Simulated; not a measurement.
**ClRb (charge -1): rigid scan of one bond length from a Python script**

The task is a rigid scan of one bond length, for ClRb (charge -1).

All numbers are computed with an electronic-structure code, driven from Python. Level of theory: r2SCAN0/def2-SVP.

### 1 Starting point

Bond lengths: Rb1–Cl2 3.130 Å.

The script holds or builds the structure itself.

### 2 The script

File run_scan.py:

```python
"""Potential curve of ClRb(-) along one bond."""

import dft as az
from ase.data import atomic_masses, atomic_numbers
import matplotlib.pyplot as plt
import numpy as np


def main() -> None:
    geometry_ang = [
        ("Rb", [0.0, 0.0, 0.0]),
        ("Cl", [0.0, 0.0, 3.13]),
    ]
    clrb = az.Crystal.molecule()
    for symbol, xyz in geometry_ang:
        clrb = clrb.atom(symbol, xyz)

    symbols = [site.symbol for site in clrb.cartesian_sites]
    start = np.array([site.position_ang for site in clrb.cartesian_sites])
    axis = (start[1] - start[0]) / np.linalg.norm(start[1] - start[0])
    moving = [1]
    lengths, energies = [2.754, 2.88, 3.005, 3.13, 3.255, 3.38, 3.506, 3.693], []
    for length in lengths:
        xyz = start.copy()
        xyz[moving] += (length - np.linalg.norm(start[1] - start[0])) * axis
        point = az.Crystal.molecule()
        for symbol, place in zip(symbols, xyz):
            point = point.atom(symbol, place.tolist())
        model = (
            point.calculation()
            .basis(gaussian="def2-SVP")
            .functional("R2SCAN0")
            .charge(-1)
            .spin("collinear", total=1)
        )
        report = model.run(threads=1, backend="cpu").report
        energies.append(report["free_energy_ev"])
        print(f"r = {length:6.3f} A  E = {energies[-1]:.5f} eV  <S^2> = {abs(report['mean_field']['state']['spin_squared']):.3f}")

    # quartic fit about the minimum
    fit = np.polynomial.Polynomial.fit(lengths, np.array(energies) - min(energies), 4).convert()
    roots = [r.real for r in fit.deriv().roots() if abs(r.imag) < 1e-9 and fit.deriv(2)(r.real) > 0]
    r_e = min(roots, key=lambda r: abs(r - lengths[int(np.argmin(energies))]))
    print(f"minimum of the fit at {r_e:.4f} A, force constant {fit.deriv(2)(r_e):.2f} eV/A^2")
    m1, m2 = (atomic_masses[atomic_numbers[s]] for s in symbols)
    mu = m1 * m2 / (m1 + m2)
    print(f"harmonic wavenumber {521.4709 * np.sqrt(fit.deriv(2)(r_e) / mu):.0f} 1/cm, rotational constant {16.857629 / (mu * r_e ** 2):.4f} 1/cm")
    plt.figure(figsize=(4.5, 3))
    plt.plot(lengths, np.array(energies) - min(energies), "o-")
    plt.xlabel("bond length (A)")
    plt.ylabel("E - E(min) (eV)")
    plt.tight_layout()
    plt.savefig("scan.png", dpi=100)


if __name__ == "__main__":
    main()
```

### 3 What the engine is handed

The engine receives this input (first run):

```yaml
crystal:
  periodic: [false, false, false]
  atoms:
    - { symbol: Rb, position_ang: [0.0, 0.0, 0.0] }
    - { symbol: Cl, position_ang: [0.0, 0.0, 2.754] }
basis:
  gaussian:
    orbitals: def2-SVP
hamiltonian:
  xc: r2scan0
magnetization:
  spin_polarized: true
  initial_magnetization: 1.0
total_charge: -1.0
```

### 4 Running it

Run with:

```console
$ python run_scan.py
```

Standard output:

```text
r =  2.754 A  E = -13176.07401 eV  <S^2> = 0.750
r =  2.880 A  E = -13176.14357 eV  <S^2> = 0.750
r =  3.005 A  E = -13176.14010 eV  <S^2> = 0.750
r =  3.130 A  E = -13176.09041 eV  <S^2> = 0.750
r =  3.255 A  E = -13176.01165 eV  <S^2> = 0.750
r =  3.380 A  E = -13175.91533 eV  <S^2> = 0.750
r =  3.506 A  E = -13175.80844 eV  <S^2> = 0.750
r =  3.693 A  E = -13175.64366 eV  <S^2> = 0.750
minimum of the fit at 2.9359 A, force constant 3.77 eV/A^2
harmonic wavenumber 202 1/cm, rotational constant 0.0781 1/cm
```

It took 2.1 min on 1 thread of Arm Neoverse V1, shared host; peak memory 0.29 GiB.

### 5 Inputs of later runs

The engine's inputs for some of the other runs:

Run 3, against run 1:

```diff
@@ -5 +5 @@
-    - { symbol: Cl, position_ang: [0.0, 0.0, 2.754] }
+    - { symbol: Cl, position_ang: [0.0, 0.0, 3.005] }
```

Run 6, against run 1:

```diff
@@ -5 +5 @@
-    - { symbol: Cl, position_ang: [0.0, 0.0, 2.754] }
+    - { symbol: Cl, position_ang: [0.0, 0.0, 3.38] }
```

Run 7, against run 1:

```diff
@@ -5 +5 @@
-    - { symbol: Cl, position_ang: [0.0, 0.0, 2.754] }
+    - { symbol: Cl, position_ang: [0.0, 0.0, 3.506] }
```

### 6 Run by run

The 8 runs, in the order started:

```
run  distance (Å)  energy from run 2 (eV)  <S²>  SCF cycles  CPU time (s)
  1          2.75                  0.0696  0.75          51            15
  2          2.88                  0.0000  0.75          52            14
  3          3.00                  0.0035  0.75          52            15
  4          3.13                  0.0532  0.75          66            17
  5          3.25                  0.1319  0.75          66            18
  6          3.38                  0.2282  0.75          66            18
  7          3.51                  0.3351  0.75          66            18
  8          3.69                  0.4999  0.75          36            11
```

### 7 What came out

```
                        quantity     value
bond length at the fit's minimum  2.9359 Å
                   runs compared         8
                 range of energy  0.500 eV
      lowest point, distance (Å)      2.88
```

**Reading.** The lowest point is at 2.880 Å. At the shortest distance (2.75 Å) the energy is 0.07 eV higher, at the longest (3.69 Å) 0.50 eV. The run takes the species as open-shell (spin multiplicity 2), which needn't be its ground state. For an odd-electron ion, approximate functionals spread the charge over both fragments and lower the stretched end too much. Spin-orbit coupling of the heavy open-shell atom is left out. The spin state was assumed, and another may lie lower. Anions want diffuse functions, which this basis lacks.
